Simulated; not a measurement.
# SnS2: the cost of one run

Computed with an electronic-structure code (DFT PBE+D3(BJ), scalar-relativistic, plane waves, PAW, unless a step's input says otherwise).

2 further runs of the same task are left out: 2 set aside as unsound or not needed.

### 1 The starting structure

The structure is hexagonal, space group P-6m2 (No. 187). Conventional cell: a = 3.581 Å, b = 3.581 Å, c = 32.000 Å, α = 90.00°, β = 90.00°, γ = 120.00°. Sn (site symmetry -6m2) has 6 S at 2.62 Å as nearest neighbours. S (site symmetry 3m) is surrounded by 3 Sn at 2.62 Å.

Coordinates:

```
CELL_PARAMETERS angstrom
3.58136 0.00000 0.00000
-1.79068 3.10155 0.00000
0.00000 0.00000 32.00000
ATOMIC_POSITIONS crystal
Sn 0.00000 0.00000 0.50000
S 0.33333 0.66667 0.55044
S 0.33333 0.66667 0.44956
```

The sheet was relaxed beforehand at this level: -7829.3227 eV a cell, gap on the mesh 0.78 eV, ionisation potential 6.36 eV, electron affinity 5.58 eV.

### 2 Level of theory: PBE+D3(BJ) with spin-orbit coupling

The sheet is isolated along c: the input cuts the Coulomb interaction between periodic copies.

Input file input.yaml:

```yaml
crystal:
  lattice:
    - [3.5813600721, 0.0, 0.0]
    - [-1.7906800361, 3.1015488025, 0.0]
    - [0.0, 0.0, 32.0]
  atoms:
    - { symbol: Sn, position: [0.0, 0.0, 0.5] }
    - { symbol: S, position: [0.3333333333, 0.6666666667, 0.5504391666] }
    - { symbol: S, position: [0.3333333333, 0.6666666667, 0.4495608334] }
  periodic: [true, true, false]
basis:
  ecutwfc: 420
kpoints:
  mp_grid: { grid: [12, 12, 1] }
  band_path:
    path:
      - [0, 0, 0]
      - [0.5, 0, 0]
      - [0.3333333333333, 0.3333333333333, 0]
      - [0, 0, 0]
    npoints: 16
hamiltonian:
  xc: pbe
  dispersion: d3bj
scf:
  occupations: { method: gaussian, width: 0.02 }
output:
  forces: true
  stress: true
  eigenvalues: true
  populations: true
  write_density: true
  write_potential: true
  elf: true
  volumetric_format: npy
magnetization:
  noncollinear: true
  spin_orbit: true
```

Run with:

```console
dft run input.yaml --threads 1 --pin off --max-ram 2560MiB --backend cpu --events-out ev --progress --plain --runs-dir out
```

**Question.** How long does this run take on 1 thread of Intel Xeon at 2.50GHz (Skylake/Cascade Lake), shared host, and how much memory does it need?

About 6.4 min, with a peak of 1.1 GiB.
